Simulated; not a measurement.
# Sr2MoO4: the cost of one run

Method: DFT PBE, scalar-relativistic, plane waves, PAW.

### Step 1. The system as given

The structure is tetragonal, space group I4/mmm (No. 139). Conventional cell: a = 3.918 Å, b = 3.918 Å, c = 13.013 Å, α = 90.00°, β = 90.00°, γ = 90.00°. Sr (site symmetry 4mm) is surrounded by 9 O at 2.43 to 2.78 Å. Mo (site symmetry 4/mmm) has 6 O at 1.96 to 2.13 Å as nearest neighbours. O (site symmetry mmm) has 2 Mo at 1.96 Å and 4 Sr at 2.76 Å as nearest neighbours. O (site symmetry 4mm) is surrounded by 1 Mo at 2.13 Å and 5 Sr at 2.43 to 2.78 Å.

As a file:

```cif
data_structure
_symmetry_space_group_name_H-M 'P 1'
_symmetry_Int_Tables_number 1
_cell_length_a 7.0718
_cell_length_b 7.0718
_cell_length_c 7.0718
_cell_angle_alpha 147.836
_cell_angle_beta 147.836
_cell_angle_gamma 46.127
_cell_volume 99.88
loop_
_atom_site_label
_atom_site_type_symbol
_atom_site_fract_x
_atom_site_fract_y
_atom_site_fract_z
_atom_site_occupancy
Sr1 Sr 0.35047 0.35047 0.00000 1
Sr2 Sr 0.64953 0.64953 0.00000 1
Mo1 Mo 0.00000 0.00000 0.00000 1
O1 O 0.50000 0.00000 0.50000 1
O2 O 0.00000 0.50000 0.50000 1
O3 O 0.83663 0.83663 0.00000 1
O4 O 0.16337 0.16337 0.00000 1
```

An earlier run at PBE left this cell at 14.268 Å³/atom and 0.00 GPa (10×10×10 mesh).

### Step 2. Ferromagnetic, larger cell

input.yaml

```yaml
crystal:
  lattice:
    - [3.9179365933, 0.0, 0.0]
    - [0.0, 3.9179365933, 0.0]
    - [0.0, 0.0, 13.0131012954]
  atoms:
    - { symbol: Sr, position: [0.0, 0.0, 0.3504664153] }
    - { symbol: Sr, position: [0.0, 0.0, 0.6495335847] }
    - { symbol: Mo, position: [0.0, 0.0, 0.0], spin: 2.0 }
    - { symbol: O, position: [0.0, 0.5, 0.0] }
    - { symbol: O, position: [0.5, 0.0, 0.0] }
    - { symbol: O, position: [0.0, 0.0, 0.8366252014] }
    - { symbol: O, position: [0.0, 0.0, 0.1633747986] }
    - { symbol: Sr, position: [0.5, 0.5, 0.8504664153] }
    - { symbol: Sr, position: [0.5, 0.5, 1.1495335847] }
    - { symbol: Mo, position: [0.5, 0.5, 0.5], spin: 2.0 }
    - { symbol: O, position: [0.5, 1.0, 0.5] }
    - { symbol: O, position: [1.0, 0.5, 0.5] }
    - { symbol: O, position: [0.5, 0.5, 1.3366252014] }
    - { symbol: O, position: [0.5, 0.5, 0.6633747986] }
basis:
  ecutwfc: 420
  ecutrho_ratio: 4
kpoints:
  mp_grid: { grid: [6, 6, 2] }
hamiltonian:
  xc: pbe
scf:
  occupations: { method: gaussian, width: 0.05 }
  lower_state_search: "off"
output:
  forces: true
  stress: true
  eigenvalues: true
  populations: true
magnetization:
  spin_polarized: true
```

Launch:

```sh
$ dft run input.yaml --threads 4 --pin off --max-ram 10240MiB --backend cpu --events-out ev --progress --plain --runs-dir out
```

**Question.** How long does this run take on 4 threads of Arm Neoverse N1, shared host, and how much memory does it need?

About 45 s, with a peak of 0.92 GiB.
